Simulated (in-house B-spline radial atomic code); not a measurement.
# Cn⁺: excited configurations in jj coupling

Wanted: excitation energies of Cn⁺ as differences of total energies (ΔSCF).

The numbers are computed with in-house B-spline radial atomic code version 1 (Dirac-Hartree-Fock, average of configuration, Fermi nucleus, basis-set limit), except any that are marked as measured or tabulated.

**1. The atom as given**

| Quantity | Value |
| --- | --- |
| element | copernicium (Z = 112) |
| charge | +1 |
| electrons | 111 |
| configuration | 1s2 2s2 2p6 3s2 3p6 3d10 4s2 4p6 4d10 4f14 5s2 5p6 5d10 5f14 6s2 6p6 6d10 7s1 |
| Hamiltonian | Dirac-Coulomb |
| nucleus | Fermi, rms radius 6.072 fm |

The configuration is taken from the isoelectronic series, and need not be the lowest at this charge.

Settings of the run:

```ini
Z = 112
electrons = 111.0
configuration = 1s2 2s2 2p6 3s2 3p6 3d10 4s2 4p6 4d10 4f14 5s2 5p6 5d10 5f14 6s2 6p6 6d10 7s1
hamiltonian = dirac
method = hf
spin_polarised = False
nucleus = fermi
rms_radius = 6.071585889341805
mass_number = 285
atomic_mass = 285.177227
speed_of_light = 137.035999084
```

From the earlier run of the reference: total energy -47327.757826 hartree. Levels, eight at most:

| orbital | occupation | energy (eV) | <r> (bohr) |
| --- | --- | --- | --- |
| 6s1/2 | 2 | -163.75 | 0.9432 |
| 6p1/2 | 2 | -121.53 | 1.007 |
| 5f5/2 | 6 | -100.01 | 0.7028 |
| 5f7/2 | 8 | -93.422 | 0.7192 |
| 6p3/2 | 4 | -75.091 | 1.239 |
| 6d3/2 | 4 | -24.482 | 1.613 |
| 7s1/2 | 1 | -21.268 | 2.374 |
| 6d5/2 | 6 | -21.137 | 1.743 |

**2. 1s2 2s2 2p6 3s2 3p6 3d10 4s2 4p6 4d10 4f14 5s2 5p6 5d-3 5d+6 5f14 6s2 6p6 6d10 7s1 10g-1**

In configurations, a minus sign after the shell means j = l − 1/2 and a plus sign j = l + 1/2; the count of electrons follows.

Settings of the run:

```ini
Z = 112
electrons = 111.0
configuration = 1s2 2s2 2p6 3s2 3p6 3d10 4s2 4p6 4d10 4f14 5s2 5p6 5d-3 5d+6 5f14 6s2 6p6 6d10 7s1 10g-1
hamiltonian = dirac
method = hf
spin_polarised = False
nucleus = fermi
rms_radius = 6.071585889341805
mass_number = 285
atomic_mass = 285.177227
speed_of_light = 137.035999084
```

The program writes no log. Results of the run, from its result record (rounded, main fields):

```text
{
  "status": "converged",
  "iterations": 11,
  "energy [hartree]": {"total": -47315.9250824, "kinetic": 67443.0942562, "nuclear": -130857.653474, "coulomb": 16770.8051285, "exact_exchange": -672.170992909},
  "breit [hartree]": {"gaunt": 88.67284, "retardation": -8.969107, "frequency_dependence": -2.55144},
  "qed [hartree]": {"uehling": -30.97874, "wichmann_kroll": 1.957418},
  "recoil [hartree]": 0.04392927,
  "orbitals [hartree, bohr; first row names the columns]": [
    ["name", "occ", "eps", "<r>"],
    ["1s1/2", 2.0, -7072.2295, 0.009823],
    ["2s1/2", 2.0, -1446.2582, 0.040266],
    ["2p1/2", 2.0, -1407.1021, 0.031271],
    ["2p3/2", 4.0, -1008.4877, 0.044628],
    ["3s1/2", 2.0, -392.14771, 0.10673],
    ["3p1/2", 2.0, -373.31557, 0.098727],
    ["3p3/2", 4.0, -276.32378, 0.12245],
    ["3d3/2", 4.0, -247.20896, 0.1045],
    ["3d5/2", 6.0, -230.74026, 0.11095],
    ["4s1/2", 2.0, -114.74175, 0.22923],
    ["4p1/2", 2.0, -105.51764, 0.22483],
    ["4p3/2", 4.0, -77.668729, 0.26726],
    ["4d3/2", 4.0, -63.347064, 0.25913],
    ["4d5/2", 6.0, -58.855813, 0.27024],
    ["4f5/2", 6.0, -40.112456, 0.24961],
    ["4f7/2", 8.0, -38.811419, 0.25494],
    ["5s1/2", 2.0, -31.248077, 0.45581],
    ["5p1/2", 2.0, -26.987866, 0.46321],
    ["5p3/2", 4.0, -19.155982, 0.54523],
    ["5d3/2", 3.0, -12.99556, 0.57947],
    ["5d5/2", 6.0, -11.857094, 0.60104],
    ["5f5/2", 6.0, -4.3570533, 0.69449],
    ["5f7/2", 8.0, -4.1927769, 0.7074],
    ["6s1/2", 2.0, -6.6631023, 0.93377],
    ["6p1/2", 2.0, -5.0771482, 0.99487],
    ["6p3/2", 4.0, -3.3203125, 1.2133],
    ["6d3/2", 4.0, -1.3729258, 1.5268],
    ["6d5/2", 6.0, -1.2400421, 1.6302],
    ["7s1/2", 1.0, -1.1551795, 2.2202],
    ["10g7/2", 1.0, -0.020005064, 69.978]
  ],
  "sum_r [bohr^k]": {"-1": 1169.262, "1": 126.4838, "2": 5571.018},
  "energy_minus_base [hartree]": 11.8327441
}
```

It took 9.5 s on 1 thread, shared host.

energy_minus_base is the energy less that of the reference run.

**3. Run with 1s2 2s2 2p6 3s2 3p6 3d10 4s2 4p6 4d10 4f14 5s2 5p6 5d10 5f-6 5f+7 6s2 6p6 6d10 7s1 10d-1**

Settings of the run:

```ini
Z = 112
electrons = 111.0
configuration = 1s2 2s2 2p6 3s2 3p6 3d10 4s2 4p6 4d10 4f14 5s2 5p6 5d10 5f-6 5f+7 6s2 6p6 6d10 7s1 10d-1
hamiltonian = dirac
method = hf
spin_polarised = False
nucleus = fermi
rms_radius = 6.071585889341805
mass_number = 285
atomic_mass = 285.177227
speed_of_light = 137.035999084
```

Result record:

```text
{
  "status": "converged",
  "iterations": 11,
  "energy [hartree]": {"total": -47324.6415094, "kinetic": 67454.1122411, "nuclear": -130892.716297, "coulomb": 16787.1823818, "exact_exchange": -673.219834762},
  "breit [hartree]": {"gaunt": 88.71076, "retardation": -8.973522, "frequency_dependence": -2.551028},
  "qed [hartree]": {"uehling": -30.97781, "wichmann_kroll": 1.95736},
  "recoil [hartree]": 0.04391126,
  "orbitals [hartree, bohr; first row names the columns]": [
    ["name", "occ", "eps", "<r>"],
    ["1s1/2", 2.0, -7071.9085, 0.009823],
    ["2s1/2", 2.0, -1445.966, 0.040267],
    ["2p1/2", 2.0, -1406.8091, 0.031272],
    ["2p3/2", 4.0, -1008.197, 0.04463],
    ["3s1/2", 2.0, -391.94038, 0.10674],
    ["3p1/2", 2.0, -373.10911, 0.098734],
    ["3p3/2", 4.0, -276.11855, 0.12246],
    ["3d3/2", 4.0, -247.01931, 0.10451],
    ["3d5/2", 6.0, -230.51999, 0.11096],
    ["4s1/2", 2.0, -114.56696, 0.22924],
    ["4p1/2", 2.0, -105.35995, 0.22482],
    ["4p3/2", 4.0, -77.492308, 0.26729],
    ["4d3/2", 4.0, -63.204807, 0.25887],
    ["4d5/2", 6.0, -58.675339, 0.27028],
    ["4f5/2", 6.0, -39.953662, 0.24969],
    ["4f7/2", 8.0, -38.622317, 0.25527],
    ["5s1/2", 2.0, -31.14359, 0.45625],
    ["5p1/2", 2.0, -26.983603, 0.46405],
    ["5p3/2", 4.0, -19.042891, 0.54581],
    ["5d3/2", 4.0, -12.916447, 0.57752],
    ["5d5/2", 6.0, -11.70509, 0.60212],
    ["5f5/2", 6.0, -4.3566107, 0.6949],
    ["5f7/2", 7.0, -4.0942069, 0.71053],
    ["6s1/2", 2.0, -6.6124962, 0.93535],
    ["6p1/2", 2.0, -5.0478954, 0.99552],
    ["6p3/2", 4.0, -3.2780144, 1.2163],
    ["6d3/2", 4.0, -1.3490168, 1.5282],
    ["6d5/2", 6.0, -1.2050165, 1.6366],
    ["7s1/2", 1.0, -1.1261674, 2.2229],
    ["10d3/2", 1.0, -0.051889418, 27.543]
  ],
  "sum_r [bohr^k]": {"-1": 1169.575, "1": 84.01545, "2": 912.8328},
  "energy_minus_base [hartree]": 3.11631709
}
```

Run time: 3.9 s. Hardware: 1 thread, shared host.

**4. Configuration 1s2 2s2 2p6 3s2 3p6 3d10 4s2 4p6 4d10 4f14 5s2 5p6 5d10 5f14 6s2 6p6 6d-3 6d+6 7s2**

Settings of the run:

```ini
Z = 112
electrons = 111.0
configuration = 1s2 2s2 2p6 3s2 3p6 3d10 4s2 4p6 4d10 4f14 5s2 5p6 5d10 5f14 6s2 6p6 6d-3 6d+6 7s2
hamiltonian = dirac
method = hf
spin_polarised = False
nucleus = fermi
rms_radius = 6.071585889341805
mass_number = 285
atomic_mass = 285.177227
speed_of_light = 137.035999084
```

Result record:

```text
{
  "status": "converged",
  "iterations": 11,
  "energy [hartree]": {"total": -47327.696465, "kinetic": 67456.3588032, "nuclear": -130964.382864, "coulomb": 16854.9406547, "exact_exchange": -674.613059033},
  "breit [hartree]": {"gaunt": 88.69859, "retardation": -8.971901, "frequency_dependence": -2.550461},
  "qed [hartree]": {"uehling": -30.97866, "wichmann_kroll": 1.957404},
  "recoil [hartree]": 0.04390638,
  "orbitals [hartree, bohr; first row names the columns]": [
    ["name", "occ", "eps", "<r>"],
    ["1s1/2", 2.0, -7071.2729, 0.009823],
    ["2s1/2", 2.0, -1445.3131, 0.040267],
    ["2p1/2", 2.0, -1406.1598, 0.031272],
    ["2p3/2", 4.0, -1007.5404, 0.044629],
    ["3s1/2", 2.0, -391.25416, 0.10674],
    ["3p1/2", 2.0, -372.42086, 0.098732],
    ["3p3/2", 4.0, -275.43375, 0.12246],
    ["3d3/2", 4.0, -246.32624, 0.1045],
    ["3d5/2", 6.0, -229.8412, 0.11096],
    ["4s1/2", 2.0, -113.88641, 0.22925],
    ["4p1/2", 2.0, -104.67492, 0.22484],
    ["4p3/2", 4.0, -76.817304, 0.26732],
    ["4d3/2", 4.0, -62.522668, 0.25892],
    ["4d5/2", 6.0, -58.002044, 0.27034],
    ["4f5/2", 6.0, -39.268324, 0.24976],
    ["4f7/2", 8.0, -37.955459, 0.25507],
    ["5s1/2", 2.0, -30.495788, 0.45667],
    ["5p1/2", 2.0, -26.321601, 0.4646],
    ["5p3/2", 4.0, -18.437718, 0.54708],
    ["5d3/2", 4.0, -12.28617, 0.57997],
    ["5d5/2", 6.0, -11.14841, 0.60454],
    ["5f5/2", 6.0, -3.7693725, 0.70138],
    ["5f7/2", 8.0, -3.5324776, 0.7188],
    ["6s1/2", 2.0, -6.1157253, 0.93989],
    ["6p1/2", 2.0, -4.5295243, 1.0024],
    ["6p3/2", 4.0, -2.8445867, 1.2367],
    ["6d3/2", 3.0, -0.96508496, 1.5899],
    ["6d5/2", 6.0, -0.84557315, 1.7101],
    ["7s1/2", 2.0, -0.79774503, 2.3412]
  ],
  "sum_r [bohr^k]": {"-1": 1170.215, "1": 58.98072, "2": 69.63886},
  "energy_minus_base [hartree]": 0.0613614424
}
```

Wall time 1.8 s (1 thread, shared host).

**5. Configuration 1s2 2s2 2p6 3s2 3p6 3d10 4s2 4p6 4d10 4f14 5s2 5p6 5d10 5f14 6s2 6p6 6d-4 6d+5 7s1 10s1**

Settings of the run:

```ini
Z = 112
electrons = 111.0
configuration = 1s2 2s2 2p6 3s2 3p6 3d10 4s2 4p6 4d10 4f14 5s2 5p6 5d10 5f14 6s2 6p6 6d-4 6d+5 7s1 10s1
hamiltonian = dirac
method = hf
spin_polarised = False
nucleus = fermi
rms_radius = 6.071585889341805
mass_number = 285
atomic_mass = 285.177227
speed_of_light = 137.035999084
```

Result record:

```text
{
  "status": "converged",
  "iterations": 11,
  "energy [hartree]": {"total": -47327.1160632, "kinetic": 67454.8282304, "nuclear": -130930.572428, "coulomb": 16822.8141938, "exact_exchange": -674.186059102},
  "breit [hartree]": {"gaunt": 88.69825, "retardation": -8.971771, "frequency_dependence": -2.55055},
  "qed [hartree]": {"uehling": -30.97698, "wichmann_kroll": 1.957308},
  "recoil [hartree]": 0.04390656,
  "orbitals [hartree, bohr; first row names the columns]": [
    ["name", "occ", "eps", "<r>"],
    ["1s1/2", 2.0, -7071.5624, 0.009823],
    ["2s1/2", 2.0, -1445.5984, 0.040267],
    ["2p1/2", 2.0, -1406.4481, 0.031272],
    ["2p3/2", 4.0, -1007.8252, 0.044629],
    ["3s1/2", 2.0, -391.54094, 0.10674],
    ["3p1/2", 2.0, -372.70891, 0.098732],
    ["3p3/2", 4.0, -275.72141, 0.12246],
    ["3d3/2", 4.0, -246.61626, 0.1045],
    ["3d5/2", 6.0, -230.12781, 0.11096],
    ["4s1/2", 2.0, -114.17366, 0.22925],
    ["4p1/2", 2.0, -104.96544, 0.22484],
    ["4p3/2", 4.0, -77.105222, 0.26732],
    ["4d3/2", 4.0, -62.815082, 0.2589],
    ["4d5/2", 6.0, -58.288825, 0.27034],
    ["4f5/2", 6.0, -39.558053, 0.24976],
    ["4f7/2", 8.0, -38.243616, 0.25507],
    ["5s1/2", 2.0, -30.782859, 0.45669],
    ["5p1/2", 2.0, -26.616513, 0.46454],
    ["5p3/2", 4.0, -18.723828, 0.54706],
    ["5d3/2", 4.0, -12.582007, 0.57944],
    ["5d5/2", 6.0, -11.432563, 0.60496],
    ["5f5/2", 6.0, -4.0631808, 0.70261],
    ["5f7/2", 8.0, -3.8181017, 0.7183],
    ["6s1/2", 2.0, -6.4030659, 0.94185],
    ["6p1/2", 2.0, -4.8553265, 1.0054],
    ["6p3/2", 4.0, -3.1167832, 1.2306],
    ["6d3/2", 4.0, -1.2596611, 1.5668],
    ["6d5/2", 5.0, -1.1265738, 1.6768],
    ["7s1/2", 1.0, -1.0772267, 2.2685],
    ["10s1/2", 1.0, -0.088487855, 17.392]
  ],
  "sum_r [bohr^k]": {"-1": 1169.913, "1": 73.56895, "2": 398.2572},
  "energy_minus_base [hartree]": 0.641763225
}
```

It took 3.7 s on 1 thread, shared host.

**6. Run with 1s2 2s2 2p6 3s2 3p6 3d10 4s2 4p6 4d10 4f14 5s2 5p6 5d10 5f14 6s2 6p-1 6p+4 6d10 7s1 10s1**

Settings of the run:

```ini
Z = 112
electrons = 111.0
configuration = 1s2 2s2 2p6 3s2 3p6 3d10 4s2 4p6 4d10 4f14 5s2 5p6 5d10 5f14 6s2 6p-1 6p+4 6d10 7s1 10s1
hamiltonian = dirac
method = hf
spin_polarised = False
nucleus = fermi
rms_radius = 6.071585889341805
mass_number = 285
atomic_mass = 285.177227
speed_of_light = 137.035999084
```

Result record:

```text
{
  "status": "converged",
  "iterations": 11,
  "energy [hartree]": {"total": -47323.5253738, "kinetic": 67444.3758436, "nuclear": -130898.640176, "coulomb": 16804.2101659, "exact_exchange": -673.471206931},
  "breit [hartree]": {"gaunt": 88.67257, "retardation": -8.969965, "frequency_dependence": -2.552067},
  "qed [hartree]": {"uehling": -30.97408, "wichmann_kroll": 1.957083},
  "recoil [hartree]": 0.04393854,
  "orbitals [hartree, bohr; first row names the columns]": [
    ["name", "occ", "eps", "<r>"],
    ["1s1/2", 2.0, -7071.815, 0.0098229],
    ["2s1/2", 2.0, -1445.804, 0.040266],
    ["2p1/2", 2.0, -1406.6514, 0.031272],
    ["2p3/2", 4.0, -1008.0287, 0.044629],
    ["3s1/2", 2.0, -391.7299, 0.10674],
    ["3p1/2", 2.0, -372.89073, 0.098734],
    ["3p3/2", 4.0, -275.91062, 0.12245],
    ["3d3/2", 4.0, -246.80343, 0.1045],
    ["3d5/2", 6.0, -230.31788, 0.11096],
    ["4s1/2", 2.0, -114.35994, 0.22925],
    ["4p1/2", 2.0, -105.1411, 0.22486],
    ["4p3/2", 4.0, -77.29199, 0.26731],
    ["4d3/2", 4.0, -62.998136, 0.25889],
    ["4d5/2", 6.0, -58.477985, 0.27032],
    ["4f5/2", 6.0, -39.743362, 0.24975],
    ["4f7/2", 8.0, -38.431203, 0.25506],
    ["5s1/2", 2.0, -30.963907, 0.45666],
    ["5p1/2", 2.0, -26.77736, 0.46504],
    ["5p3/2", 4.0, -18.906122, 0.54658],
    ["5d3/2", 4.0, -12.745541, 0.57806],
    ["5d5/2", 6.0, -11.614104, 0.60368],
    ["5f5/2", 6.0, -4.215274, 0.6985],
    ["5f7/2", 8.0, -3.9865914, 0.71555],
    ["6s1/2", 2.0, -6.4621667, 0.93903],
    ["6p1/2", 1.0, -5.004135, 0.99912],
    ["6p3/2", 4.0, -3.2228803, 1.2232],
    ["6d3/2", 4.0, -1.280099, 1.5555],
    ["6d5/2", 6.0, -1.1828082, 1.642],
    ["7s1/2", 1.0, -1.1017003, 2.2374],
    ["10s1/2", 1.0, -0.088903771, 17.31]
  ],
  "sum_r [bohr^k]": {"-1": 1169.628, "1": 73.77033, "2": 395.7895},
  "energy_minus_base [hartree]": 4.23245269
}
```

It took 3.8 s on 1 thread, shared host.

**7. Energies above the reference**

| net move | configuration | energy above the reference (eV) | largest <r> (bohr) |
| --- | --- | --- | --- |
| 6d3/2 → 7s | 1s2 2s2 2p6 3s2 3p6 3d10 4s2 4p6 4d10 4f14 5s2 5p6 5d10 5f14 6s2 6p6 6d-3 6d+6 7s2 | 1.670 | 2.34 |
| 6d5/2 → 10s | 1s2 2s2 2p6 3s2 3p6 3d10 4s2 4p6 4d10 4f14 5s2 5p6 5d10 5f14 6s2 6p6 6d-4 6d+5 7s1 10s1 | 17.463 | 17.4 |
| 5f7/2 → 10d3/2 | 1s2 2s2 2p6 3s2 3p6 3d10 4s2 4p6 4d10 4f14 5s2 5p6 5d10 5f-6 5f+7 6s2 6p6 6d10 7s1 10d-1 | 84.799 | 27.5 |
| 6p1/2 → 10s | 1s2 2s2 2p6 3s2 3p6 3d10 4s2 4p6 4d10 4f14 5s2 5p6 5d10 5f14 6s2 6p-1 6p+4 6d10 7s1 10s1 | 115.17 | 17.3 |
| 5d3/2 → 10g7/2 | 1s2 2s2 2p6 3s2 3p6 3d10 4s2 4p6 4d10 4f14 5s2 5p6 5d-3 5d+6 5f14 6s2 6p6 6d10 7s1 10g-1 | 321.99 | 70.0 |

**Reading.** The energies run from 1.670 eV (6d3/2 → 7s) to 321.99 eV (5d3/2 → 10g7/2). Koopmans' estimate of the ionisation threshold is 21.137 eV; 3 configurations exceed it by over 2 % and could autoionise. Two partly filled shells share a symmetry and can mix in the average, which may lower the energy, for: 6d5/2 → 10s; 6p1/2 → 10s. These are averages over configurations, without correlation, not spectroscopic levels.
